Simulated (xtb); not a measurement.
# CH5BrOSi (SMILES O[SiH2]CBr): GFN-FF

We compute energy and forces of CH5BrOSi. 

The results are computed with xtb 6.7.1.

4 further runs of the same task are left out: 4 set aside as unsound or not needed.

## 1. The molecule

The species is CH5BrOSi (9 atoms), meant as a singlet with charge 0. SMILES: `O[SiH2]CBr`. The shape was relaxed beforehand at GFN2-xTB. This is one conformer, not always the lowest.

Bond lengths: O1–Si2 1.622 Å, Si2–C3 1.912 Å, C3–Br4 1.954 Å, O1–H5 0.953 Å, Si2–H6 1.452 Å, Si2–H7 1.462 Å, C3–H8 1.087 Å, C3–H9 1.088 Å. Some angles: O1–Si2–C3 110.5°, Si2–C3–Br4 108.9°, O1–Si2–H6 102.2°, O1–Si2–H7 112.3°, C3–Si2–H6 109.6°, C3–Si2–H7 106.8°, Si2–O1–H5 124.0°, Si2–C3–H8 113.0°, Si2–C3–H9 114.1°, Br4–C3–H8 106.0°.

## 2. Energy and gradient at GFN-FF

Input file input.xyz:

```xyz
9
start
O     -0.47989     1.83752    -0.28938
Si     0.31079     0.62119     0.43634
C     -0.25668    -1.06168    -0.27085
Br     0.56796    -2.49582     0.76825
H     -0.39097     2.05562    -1.21256
H     -0.13275     0.74586     1.81369
H      1.75667     0.69906     0.23421
H     -1.33049    -1.21468    -0.19447
H      0.04396    -1.23347    -1.30242
```

The run is started by

```sh
xtb input.xyz --gff --uhf 0 --grad --parallel 1 | tee out.txt
```

Standard output:

```text
* xtb version 6.7.1
   ID    Z sym.   atoms
    1    8 O      1
    2   14 Si     2
    3    6 C      3
    4   35 Br     4
    5    1 H      5-9

           -------------------------------------------------
          |                Calculation Setup                |
           -------------------------------------------------

          program call               : xtb input.xyz --gff --uhf 0 --grad --parallel 1
          coordinate file            : input.xyz
          omp threads                :                     1

          ==================== Thresholds ====================
          CN  :   150.00000
          rep :   500.00000
          disp:  2500.00000
          HB1 :   250.00000
          HB2 :   450.00000

          Pauling EN used:
          Z : 1  EN :  2.20
          Z : 6  EN :  2.55
          Z : 8  EN :  3.44
          Z :14  EN :  1.90
          Z :35  EN :  2.96
          electric field strengths (au): 0.000

           -------------------------------------------------
          |           Force Field Initialization            |
           -------------------------------------------------

          distances ...
          ----------------------------------------
          generating topology and atomic info file ...
          pair mat ...
          computing topology distances matrix with Floyd-Warshall algo ...
          making topology EEQ charges ...
          #fragments for EEQ constrain: 1
          ----------------------------------------
          generating topology and atomic info file ...
          pair mat ...
          computing topology distances matrix with Floyd-Warshall algo ...
          making topology EEQ charges ...
          #fragments for EEQ constrain: 1
          rings ...
          # BATM   30
          # H in HB   3

  atom   neighbors  erfCN metchar sp-hybrid imet pi  qest     coordinates
    1  O       2    1.92   0.00         3    0    0  -0.451   -0.906861    3.472410   -0.546849
    2  Si      4    3.58   0.08         3    0    0   0.231    0.587308    1.173879    0.824563
    3  C       4    3.48   0.00         3    0    0  -0.047   -0.485055   -2.006284   -0.511832
    4  Br      1    1.16   0.00         0    0    0  -0.079    1.073289   -4.716416    1.451782
    5  H       1    0.98   0.00         0    0    0   0.230   -0.738826    3.884559   -2.291406
    6  H       1    0.96   0.01         0    0    0   0.007   -0.250861    1.409471    3.427377
    7  H       1    0.96   0.01         0    0    0   0.007    3.319625    1.321032    0.442593
    8  H       1    0.98   0.00         0    0    0   0.051   -2.514262   -2.295413   -0.367495
    9  H       1    0.98   0.01         0    0    0   0.051    0.083072   -2.330920   -2.461217

          #atoms :   9
          #bonds :   8
          #angl  :   13
          #tors  :   12
          #nmol  :   1
          #optfrag :   1
           -------------------------------------------------
          |                   G F N - F F                   |
          |          A general generic force-field          |
          |                  Version 1.0.3                  |
           -------------------------------------------------
          Number of HB bonds (bound hydrogen)     6
          Number of HB bonds (unbound hydrogen)   3
          Number of XB bonds                      0

 E+G (total)                   0 d,  0 h,  0 min,  0.000 sec
 distance/D3 list               ...        0 min,  0.000 sec (  1.188%)
 non bonded repulsion           ...        0 min,  0.000 sec (  5.321%)
 dCN                            ...        0 min,  0.000 sec (  8.225%)
 EEQ energy and q               ...        0 min,  0.000 sec ( 10.961%)
 D3                             ...        0 min,  0.000 sec ( 10.980%)
 EEQ gradient                   ...        0 min,  0.000 sec (  2.458%)
 bonds                          ...        0 min,  0.000 sec (  9.310%)
 bend and torsion               ...        0 min,  0.000 sec ( 13.907%)
 bonded ATM                     ...        0 min,  0.000 sec (  3.598%)
 HB/XB (incl list setup)        ...        0 min,  0.000 sec ( 25.151%)

         :::::::::::::::::::::::::::::::::::::::::::::::::::::
         ::                     SUMMARY                     ::
         :::::::::::::::::::::::::::::::::::::::::::::::::::::
         :: total energy              -1.001151493354 Eh    ::
         :: gradient norm              0.051385175556 Eh/a0 ::
         ::.................................................::
         :: bond energy               -0.997858597945 Eh    ::
         :: angle energy               0.017673335568 Eh    ::
         :: torsion energy             0.000018689283 Eh    ::
         :: repulsion energy           0.055108931581 Eh    ::
         :: electrostat energy        -0.072525578692 Eh    ::
         :: dispersion energy         -0.004112111892 Eh    ::
         :: HB energy                 -0.000001368164 Eh    ::
         :: XB energy                  0.000000000000 Eh    ::
         :: bonded atm energy          0.000545206907 Eh    ::
         :: external energy            0.000000000000 Eh    ::
         :: add. restraining           0.000000000000 Eh    ::
         :: total charge               0.000000000000 e     ::
         :::::::::::::::::::::::::::::::::::::::::::::::::::::

           -------------------------------------------------
          |                Property Printout                |
           -------------------------------------------------

molecular dipole:
                 x           y           z       tot (Debye)
 q only:        0.179       0.006      -0.360       1.021

           -------------------------------------------------
          | TOTAL ENERGY               -1.001151493354 Eh   |
          | GRADIENT NORM               0.051385175556 Eh/α |
           -------------------------------------------------
########################################################################
[WARNING] Runtime exception occurred
-1- gfnff_setup: Could not read topology file.
########################################################################

------------------------------------------------------------------------
------------------------------------------------------------------------
 total:
 * wall-time:     0 d,  0 h,  0 min,  0.002 sec
 *  cpu-time:     0 d,  0 h,  0 min,  0.002 sec
 * ratio c/w:     1.000 speedup
 SCF:
 * wall-time:     0 d,  0 h,  0 min,  0.000 sec
 *  cpu-time:     0 d,  0 h,  0 min,  0.000 sec
 * ratio c/w:     0.996 speedup
```

Standard error:

```text
normal termination of xtb
```

It took 0.013 s on 1 thread of Arm Neoverse V2, shared host.

## 3. Results

Level: GFN-FF.

```
                           quantity          value
     steric energy (arbitrary zero)    -1.00115 Eh
dipole moment (from atomic charges)         1.02 D
                  dispersion energy  -10.80 kJ/mol
           largest force on an atom     1.502 eV/Å
```

In words: The largest force is 1.50 eV/Å: the shape isn't a stationary point for this species at this level.
